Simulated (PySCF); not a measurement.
# MnF₃−: ligand-field states

What do calculations give for the ligand-field states of MnF₃−?

Programs: PySCF 2.14.0, with routines of our own; each step states its level. All values are computed. Atoms count from 0.

## 1. The system as given

4 atoms, charge -1, states of the metal's open shell are computed; geometry from: model geometry, bond lengths from ionic radii.

## 2. Ligand-field states: state-averaged CASSCF in water

What the job is given:

```
{"job": {"kind": "lf", "basis": {"metal": "x2c-TZVPall", "ligand": "x2c-SVPall"}, "nevpt": true, "solvent": "water"}, "charge": -1, "metal": "Mn", "open_shell": "d5"}
Mn     0.000000     0.000000     0.000000
F      1.950000     0.000000     0.000000
F     -0.975000     1.688750     0.000000
F     -0.975000    -1.688750     0.000000
```

With the program's defaults for keys left out, this is: state-averaged CASSCF of the metal d shell, SC-NEVPT2 on the averaged canonical orbitals, state-interaction spin-orbit coupling.

Run with:

```sh
$ OMP_NUM_THREADS=1 python lf_run.py task.json out
```

One launch serves the whole session: the jobs run in the order shown.

The program printed:

```text
basis functions 90, electrons 53, active (5e, 5o)
stage 1: DIIS on the effective Fock matrix, level shift 0.30
cycle   1  E = -1451.6291675167  dE = -1.452e+03  max|g| = 3.025e+00
cycle   2  E = -1453.0043635865  dE = -1.375e+00  max|g| = 2.317e+00
cycle   3  E = -1454.1341808547  dE = -1.130e+00  max|g| = 2.089e+00
cycle   4  E = -1455.6560185621  dE = -1.522e+00  max|g| = 2.078e-01
cycle   5  E = -1455.7482068781  dE = -9.219e-02  max|g| = 1.058e-01
cycle   6  E = -1455.7642594849  dE = -1.605e-02  max|g| = 5.870e-02
cycle   7  E = -1455.7690838679  dE = -4.824e-03  max|g| = 5.370e-02
cycle   8  E = -1455.7732288478  dE = -4.145e-03  max|g| = 2.479e-02
cycle   9  E = -1455.7742246278  dE = -9.958e-04  max|g| = 9.351e-03
cycle  10  E = -1455.7744311177  dE = -2.065e-04  max|g| = 4.278e-03
cycle  11  E = -1455.7744680367  dE = -3.692e-05  max|g| = 1.974e-03
cycle  12  E = -1455.7744737765  dE = -5.740e-06  max|g| = 1.111e-03
cycle  13  E = -1455.7744758645  dE = -2.088e-06  max|g| = 9.330e-04
cycle  14  E = -1455.7744767039  dE = -8.394e-07  max|g| = 4.264e-04
cycle  15  E = -1455.7744768936  dE = -1.897e-07  max|g| = 2.440e-04
cycle  16  E = -1455.7744769301  dE = -3.651e-08  max|g| = 1.859e-04
cycle  17  E = -1455.7744769497  dE = -1.956e-08  max|g| = 1.424e-04
cycle  18  E = -1455.7744769610  dE = -1.134e-08  max|g| = 9.714e-05
cycle  19  E = -1455.7744769662  dE = -5.138e-09  max|g| = 6.945e-05
cycle  20  E = -1455.7744769687  dE = -2.495e-09  max|g| = 4.838e-05
cycle  21  E = -1455.7744769697  dE = -1.083e-09  max|g| = 3.451e-05
cycle  22  E = -1455.7744769702  dE = -4.891e-10  max|g| = 2.530e-05
cycle  23  E = -1455.7744769704  dE = -2.001e-10  max|g| = 1.928e-05
cycle  24  E = -1455.7744769706  dE = -1.558e-10  max|g| = 1.424e-05
cycle  25  E = -1455.7744769707  dE = -8.754e-11  max|g| = 1.059e-05
cycle  26  E = -1455.7744769707  dE = -4.593e-11  max|g| = 7.605e-06
converged average energy = -1455.7744769707

 mult deg   label        CASSCF/cm-1   NEVPT2/cm-1
   6   1   6A1'                0.0           0.0
   4   2   4E'             28142.4       24062.2
   4   1   4A2''           27674.0       24219.7
   4   1   4A1''           27893.8       24412.5
   4   2   4E''            29114.6       25552.9
   4   2   4E''            31287.4       26520.7
   4   1   4A1'            29966.9       27233.8
   4   2   4E'             30246.6       27733.5
   4   2   4E'             35594.0       30605.7
   4   1   4A2'            35160.2       30737.2
   4   1   4A1'            37095.9       32766.9
   4   2   4E''            39816.2       35621.2
   2   1   2A2''           41496.5       37838.5
   2   1   2A1''           41467.7       37863.7
   2   1   2A1'            41661.5       37921.0
   2   2   2E'             41508.9       37972.4
   2   2   2E''            41661.1       38027.6
   2   2   2E'             41938.3       38192.1
   2   1   2A1''           46337.4       39377.7
   2   1   2A2''           46470.0       39490.9
   2   2   2E''            42904.9       39722.2
   2   2   2E'             46247.9       40115.4
   2   2   2E''            46795.1       40203.7
   2   1   2A1'            43175.4       40315.1
   2   1   2A2'            43173.9       40315.8
   2   1   2A2'            47295.8       40812.5
   2   1   2A1'            48291.8       41209.4
   2   2   2E'             48046.1       41375.0
   2   2   2E''            48589.1       41960.5
   2   2   2E'             48846.6       42649.0
   2   1   2A1''           49603.9       43508.7
   2   1   2A2''           49665.2       43538.3
   2   2   2E''            50524.6       44425.7
   2   1   2A1'            51282.6       44693.0
   4   1   4A2'            51089.5       44969.1
   2   1   2A2'            51681.2       45857.2
   2   2   2E'             51846.3       46156.5
   4   2   4E''            53180.6       47847.4
   2   2   2E''            54174.9       48130.3
   2   2   2E''            53179.2       48208.7
   4   1   4A2''           53593.6       48414.7
   4   1   4A1''           53683.7       48508.0
   4   2   4E'             54446.5       49892.2
   2   2   2E'             56377.8       50342.5
   2   1   2A1'            60645.3       51937.8
   2   1   2A2''           57559.6       52315.6
   2   1   2A1''           57784.4       52465.4
   2   2   2E'             58448.7       53270.3
   2   2   2E'             60744.9       54469.6
   2   2   2E''            60945.0       54485.9
   2   1   2A2'            61881.2       55537.9
   2   1   2A1''           62970.9       57853.1
   2   1   2A2''           62943.1       57885.1
   2   2   2E'             73411.5       64275.7
   2   2   2E''            74149.4       65837.4
   2   2   2E''            78939.7       68941.8
   2   1   2A1'            79197.3       69524.0
   2   1   2A1'            78628.3       71157.9
   2   2   2E'             80259.7       71215.1
   2   1   2A2''           80532.2       71603.2

spin-orbit levels / cm-1
      0.00  x2  6A1' 1.00
      0.08  x2  6A1' 1.00
      0.11  x2  6A1' 1.00
  23893.83  x2  4E' 0.99
  23975.82  x2  4E' 0.89 4A2'' 0.07
  24066.56  x2  4E' 0.78 4A2'' 0.19
  24175.02  x2  4E' 0.73 4A2'' 0.23 4A1'' 0.03
  24200.10  x2  4A2'' 0.79 4A1'' 0.11 4E' 0.10
  24272.09  x2  4A2'' 0.55 4E' 0.40 4A1'' 0.05
  24433.37  x2  4A1'' 0.89 4E' 0.08
  24449.20  x2  4A1'' 0.86 4A2'' 0.13
  25332.98  x2  4E'' 0.97
  25488.74  x2  4E'' 0.99
  25612.78  x2  4E'' 0.99
  25713.96  x2  4E'' 0.98
  26317.12  x2  4E'' 0.97
  26432.15  x2  4E'' 0.99
  26581.50  x2  4E'' 0.99
  26765.19  x2  4E'' 0.97
  27229.21  x2  4A1' 1.00
  27234.75  x2  4A1' 1.00
  27720.70  x2  4E' 1.00
  27735.56  x2  4E' 1.00
  27735.89  x2  4E' 1.00
  27741.15  x2  4E' 1.00
  30544.42  x2  4E' 0.99
  30591.96  x2  4E' 0.96 4A2' 0.03
  30644.26  x2  4E' 0.99
  30681.33  x2  4A2' 0.93 4E' 0.03
  30691.43  x2  4E' 1.00
```

Wall time 6.2 s (1 thread of Arm Neoverse V2, shared host); peak memory 0.25 GiB.

From this job:

| quantity | value |
| --- | --- |
| spin-orbit constant ζ | 304 cm⁻¹ |

Powder susceptibility:

| T (K) | χT (cm³ K/mol) | μ(eff) |
| --- | --- | --- |
| 2 | 4.386 | 5.92 |
| 5 | 4.386 | 5.92 |
| 10 | 4.386 | 5.92 |
| 20 | 4.386 | 5.92 |
| 30 | 4.386 | 5.92 |
| 50 | 4.386 | 5.92 |
| 75 | 4.386 | 5.92 |
| 100 | 4.386 | 5.92 |
| 150 | 4.386 | 5.92 |
| 200 | 4.386 | 5.92 |
| 250 | 4.386 | 5.92 |
| 300 | 4.386 | 5.92 |

## 3. Ligand-field states: state-averaged CASSCF (pyramidal angle at 95°) in water

What the job is given:

```
{"job": {"kind": "lf", "basis": {"metal": "x2c-TZVPall", "ligand": "x2c-SVPall"}, "nevpt": true, "solvent": "water", "reuse": true}, "charge": -1, "metal": "Mn", "open_shell": "d5"}
Mn     0.000000     0.000000     0.000000
F      1.942580     0.000000    -0.169954
F     -0.971290     1.682323    -0.169954
F     -0.971290    -1.682323    -0.169954
```

With the program's defaults for keys left out, this is: state-averaged CASSCF of the metal d shell, SC-NEVPT2 on the averaged canonical orbitals, state-interaction spin-orbit coupling.

The program printed:

```text
basis functions 90, electrons 53, active (5e, 5o)
start from the orbitals of the previous structure
stage 1: DIIS on the effective Fock matrix, level shift 0.30
cycle   1  E = -1455.6073004641  dE = -1.456e+03  max|g| = 6.920e-01
cycle   2  E = -1455.7578415593  dE = -1.505e-01  max|g| = 1.491e-01
cycle   3  E = -1455.7711239082  dE = -1.328e-02  max|g| = 4.521e-02
cycle   4  E = -1455.7728134866  dE = -1.690e-03  max|g| = 2.351e-02
cycle   5  E = -1455.7736769252  dE = -8.634e-04  max|g| = 1.362e-02
cycle   6  E = -1455.7738565843  dE = -1.797e-04  max|g| = 7.332e-03
cycle   7  E = -1455.7739035705  dE = -4.699e-05  max|g| = 3.866e-03
cycle   8  E = -1455.7739171246  dE = -1.355e-05  max|g| = 1.851e-03
cycle   9  E = -1455.7739208956  dE = -3.771e-06  max|g| = 1.200e-03
cycle  10  E = -1455.7739216937  dE = -7.981e-07  max|g| = 7.399e-04
cycle  11  E = -1455.7739220754  dE = -3.817e-07  max|g| = 4.369e-04
cycle  12  E = -1455.7739221836  dE = -1.082e-07  max|g| = 2.396e-04
cycle  13  E = -1455.7739222149  dE = -3.129e-08  max|g| = 1.354e-04
cycle  14  E = -1455.7739222226  dE = -7.686e-09  max|g| = 7.085e-05
cycle  15  E = -1455.7739222245  dE = -1.952e-09  max|g| = 3.723e-05
cycle  16  E = -1455.7739222251  dE = -5.839e-10  max|g| = 1.887e-05
cycle  17  E = -1455.7739222253  dE = -2.258e-10  max|g| = 9.976e-06
converged average energy = -1455.7739222253

 mult deg   label        CASSCF/cm-1   NEVPT2/cm-1
   6   1   6A1                 0.0           0.0
   4   2   4E              28119.1       24057.7
   4   1   4A1             27772.2       24341.1
   4   1   4A2             27885.2       24396.5
   4   2   4E              29161.1       25666.8
   4   2   4E              31479.6       26788.1
   4   1   4A1             29980.6       27252.2
   4   2   4E              30205.5       27601.9
   4   2   4E              35627.1       30641.5
   4   1   4A2             35272.1       30883.7
   4   1   4A1             37073.7       32735.9
   4   2   4E              39803.9       35617.6
   2   1   2A1             41277.1       37412.7
   2   1   2A2             41465.1       37839.9
   2   2   2E              41496.5       37891.9
   2   2   2E              41626.1       37925.3
   2   2   2E              41952.0       38285.5
   2   1   2A1             41888.7       38322.5
   2   1   2A1             46204.8       39366.9
   2   2   2E              42794.2       39526.3
   2   2   2E              46002.1       39677.6
   2   1   2A2             42968.5       39882.3
   2   1   2A1             42975.2       39896.3
   2   1   2A2             46687.5       39962.1
   2   2   2E              47056.5       40843.2
   2   1   2A2             47411.8       40973.8
   2   2   2E              48333.3       41697.9
   2   2   2E              48667.4       42133.5
   2   1   2A1             49001.6       42169.4
   2   2   2E              49013.1       42779.5
   2   1   2A2             49600.8       43550.5
   2   1   2A1             49659.2       43566.2
   2   2   2E              50512.5       44463.7
   2   1   2A1             51457.7       44838.4
   4   1   4A2             51075.1       44958.3
   2   1   2A2             51720.1       45921.6
   2   2   2E              51821.0       46150.5
   4   2   4E              53075.4       47724.3
   2   2   2E              54224.0       48203.9
   2   2   2E              53296.3       48299.0
   4   1   4A1             53511.2       48313.2
   4   1   4A2             53547.6       48341.8
   4   2   4E              54372.3       49783.9
   2   2   2E              56363.4       50340.8
   2   1   2A1             60671.2       51997.2
   2   1   2A1             57563.8       52314.1
   2   1   2A2             57808.9       52481.1
   2   2   2E              58423.6       53252.1
   2   2   2E              60626.7       54323.4
   2   2   2E              60913.3       54477.2
   2   1   2A2             61825.5       55478.8
   2   1   2A2             62793.1       57647.2
   2   1   2A1             62817.3       57675.1
   2   2   2E              73395.5       64275.4
   2   2   2E              74079.3       65749.0
   2   2   2E              78990.5       69026.6
   2   1   2A1             79220.7       69520.6
   2   1   2A1             78460.9       71006.5
   2   2   2E              80207.9       71134.8
   2   1   2A1             80517.5       71584.4

spin-orbit levels / cm-1
      0.00  x2  6A1 1.00
      0.07  x2  6A1 1.00
      0.10  x2  6A1 1.00
  23910.28  x2  4E 0.99
  23986.05  x2  4E 0.94 4A1 0.03
  24069.88  x2  4E 0.91 4A1 0.06 4A2 0.03
  24161.18  x2  4E 0.91 4A1 0.05 4A2 0.03
  24286.15  x2  4A1 0.61 4A2 0.33 4E 0.06
  24350.37  x2  4A1 0.72 4A2 0.18 4E 0.10
  24423.33  x2  4A2 0.75 4A1 0.17 4E 0.07
  24461.44  x2  4A2 0.65 4A1 0.35
  25484.32  x2  4E 0.98
  25612.06  x2  4E 0.99
  25718.91  x2  4E 0.99
  25809.71  x2  4E 0.98
  26578.14  x2  4E 0.98
  26698.76  x2  4E 0.99
  26847.77  x2  4E 0.99
  27025.25  x2  4E 0.98
  27247.70  x2  4A1 1.00
  27253.31  x2  4A1 1.00
  27587.99  x2  4E 1.00
  27601.80  x2  4E 1.00
  27607.47  x2  4E 1.00
  27608.34  x2  4E 1.00
  30581.23  x2  4E 0.99
  30630.28  x2  4E 0.98
  30680.73  x2  4E 0.99
  30727.07  x2  4E 0.99
  30822.30  x2  4A2 0.95 4A1 0.03
```

Wall time 3.5 s (1 thread of Arm Neoverse V2, shared host); peak memory 0.25 GiB.

In short:

| quantity | value |
| --- | --- |
| spin-orbit constant ζ | 304 cm⁻¹ |

Powder susceptibility:

| T (K) | χT (cm³ K/mol) | μ(eff) |
| --- | --- | --- |
| 2 | 4.386 | 5.92 |
| 20 | 4.386 | 5.92 |
| 100 | 4.386 | 5.92 |
| 300 | 4.386 | 5.92 |

## 4. Ligand-field states: state-averaged CASSCF (pyramidal angle at 100°) in water

What the job is given:

```
{"job": {"kind": "lf", "basis": {"metal": "x2c-TZVPall", "ligand": "x2c-SVPall"}, "nevpt": true, "solvent": "water", "reuse": true}, "charge": -1, "metal": "Mn", "open_shell": "d5"}
Mn     0.000000     0.000000     0.000000
F      1.920375     0.000000    -0.338614
F     -0.960188     1.663094    -0.338614
F     -0.960188    -1.663094    -0.338614
```

Method: state-averaged CASSCF of the metal d shell, SC-NEVPT2 on the averaged canonical orbitals, state-interaction spin-orbit coupling.

The program printed:

```text
basis functions 90, electrons 53, active (5e, 5o)
start from the orbitals of the previous structure
stage 1: DIIS on the effective Fock matrix, level shift 0.30
cycle   1  E = -1455.6054204017  dE = -1.456e+03  max|g| = 6.723e-01
cycle   2  E = -1455.7560635417  dE = -1.506e-01  max|g| = 1.480e-01
cycle   3  E = -1455.7694053580  dE = -1.334e-02  max|g| = 4.402e-02
cycle   4  E = -1455.7710947383  dE = -1.689e-03  max|g| = 2.342e-02
cycle   5  E = -1455.7719727719  dE = -8.780e-04  max|g| = 1.349e-02
cycle   6  E = -1455.7721559657  dE = -1.832e-04  max|g| = 7.279e-03
cycle   7  E = -1455.7722044183  dE = -4.845e-05  max|g| = 3.816e-03
cycle   8  E = -1455.7722181022  dE = -1.368e-05  max|g| = 1.806e-03
cycle   9  E = -1455.7722219942  dE = -3.892e-06  max|g| = 1.182e-03
cycle  10  E = -1455.7722228594  dE = -8.653e-07  max|g| = 7.486e-04
cycle  11  E = -1455.7722232585  dE = -3.990e-07  max|g| = 4.422e-04
cycle  12  E = -1455.7722233698  dE = -1.113e-07  max|g| = 2.442e-04
cycle  13  E = -1455.7722234014  dE = -3.167e-08  max|g| = 1.371e-04
cycle  14  E = -1455.7722234093  dE = -7.909e-09  max|g| = 7.241e-05
cycle  15  E = -1455.7722234113  dE = -1.942e-09  max|g| = 3.872e-05
cycle  16  E = -1455.7722234119  dE = -5.978e-10  max|g| = 1.994e-05
cycle  17  E = -1455.7722234121  dE = -2.490e-10  max|g| = 1.072e-05
cycle  18  E = -1455.7722234122  dE = -1.030e-10  max|g| = 5.289e-06
converged average energy = -1455.7722234122

 mult deg   label        CASSCF/cm-1   NEVPT2/cm-1
   6   1   6A1                 0.0           0.0
   4   2   4E              28070.7       24073.0
   4   1   4A2             27864.7       24358.5
   4   1   4A1             28048.3       24685.7
   4   2   4E              29269.9       25925.8
   4   1   4A1             30019.2       27304.3
   4   2   4E              31989.5       27376.5
   4   2   4E              30136.9       27437.9
   4   2   4E              35726.1       30749.8
   4   1   4A2             35583.2       31292.3
   4   1   4A1             37009.8       32644.3
   4   2   4E              39756.5       35593.5
   2   1   2A1             40911.1       36756.9
   2   2   2E              41352.0       37392.1
   2   1   2A2             41452.8       37775.1
   2   2   2E              41600.7       37975.2
   2   2   2E              42030.2       38502.9
   2   1   2A1             42196.8       38794.3
   2   2   2E              42516.7       39086.3
   2   1   2A2             42547.4       39172.5
   2   1   2A1             42628.7       39283.9
   2   1   2A1             45936.1       39458.1
   2   2   2E              45824.9       39610.6
   2   1   2A2             47503.3       41055.9
   2   2   2E              47227.9       41122.8
   2   1   2A2             47746.0       41445.6
   2   2   2E              49078.8       42625.2
   2   2   2E              48936.1       42728.1
   2   2   2E              49493.9       43236.6
   2   1   2A1             49580.7       43307.9
   2   1   2A2             49627.1       43718.2
   2   1   2A1             50379.6       44258.6
   2   2   2E              50522.6       44574.3
   4   1   4A2             51031.7       44923.7
   2   1   2A1             52019.1       45315.8
   2   1   2A2             51828.6       46102.8
   2   2   2E              51774.7       46139.6
   4   2   4E              52783.2       47376.1
   4   1   4A2             53159.2       47863.8
   4   1   4A1             53277.2       48023.8
   2   2   2E              54368.8       48421.6
   2   2   2E              53577.2       48543.0
   4   2   4E              54152.0       49463.3
   2   2   2E              56313.4       50333.3
   2   1   2A1             60718.9       52283.0
   2   1   2A1             57569.7       52303.2
   2   1   2A2             57862.5       52516.6
   2   2   2E              58343.5       53189.7
   2   2   2E              60328.0       53998.2
   2   2   2E              60790.3       54359.0
   2   1   2A2             61656.7       55303.1
   2   1   2A1             62496.4       56968.8
   2   1   2A2             62282.3       57041.7
   2   2   2E              73336.9       64274.4
   2   2   2E              73875.8       65466.7
   2   2   2E              79129.8       69267.1
   2   1   2A1             79299.0       69630.3
   2   1   2A1             77956.6       70446.9
   2   2   2E              80063.5       70910.0
   2   1   2A2             80534.7       71468.9

spin-orbit levels / cm-1
      0.00  x2  6A1 1.00
      0.06  x2  6A1 1.00
      0.08  x2  6A1 1.00
  23967.41  x2  4E 0.99
  24023.12  x2  4E 0.96
  24080.83  x2  4E 0.95 4A2 0.04
  24136.46  x2  4E 0.96 4A2 0.03
  24342.20  x2  4A2 0.92 4A1 0.05
  24368.08  x2  4A2 0.92 4E 0.07
  24693.44  x2  4A1 0.97
  24705.48  x2  4A1 0.94 4A2 0.05
  25801.74  x2  4E 0.99
  25887.44  x2  4E 1.00
  25963.49  x2  4E 1.00
  26031.55  x2  4E 0.99
  27151.80  x2  4E 0.98
  27279.92  x2  4E 0.91 4A1 0.07
  27301.56  x2  4A1 0.93 4E 0.07
  27305.33  x2  4A1 1.00
  27426.83  x2  4E 0.99
  27431.12  x2  4E 0.79 4E 0.20
  27437.15  x2  4E 0.99
  27441.87  x2  4E 0.99
  27444.68  x2  4E 0.79 4E 0.20
  27609.54  x2  4E 0.98
  30690.70  x2  4E 0.99
  30741.89  x2  4E 0.99
  30792.01  x2  4E 0.99
  30837.11  x2  4E 0.99
  31211.51  x2  4A2 0.94 4A1 0.05
```

Run time: 3.5 s. Hardware: 1 thread of Arm Neoverse V2, shared host; peak memory 0.25 GiB.

From this job:

| quantity | value |
| --- | --- |
| spin-orbit constant ζ | 305 cm⁻¹ |

Powder susceptibility:

| T (K) | χT (cm³ K/mol) | μ(eff) |
| --- | --- | --- |
| 2 | 4.386 | 5.92 |
| 20 | 4.386 | 5.92 |
| 100 | 4.386 | 5.92 |
| 300 | 4.386 | 5.92 |

(Part 1 of 2 ends here.)
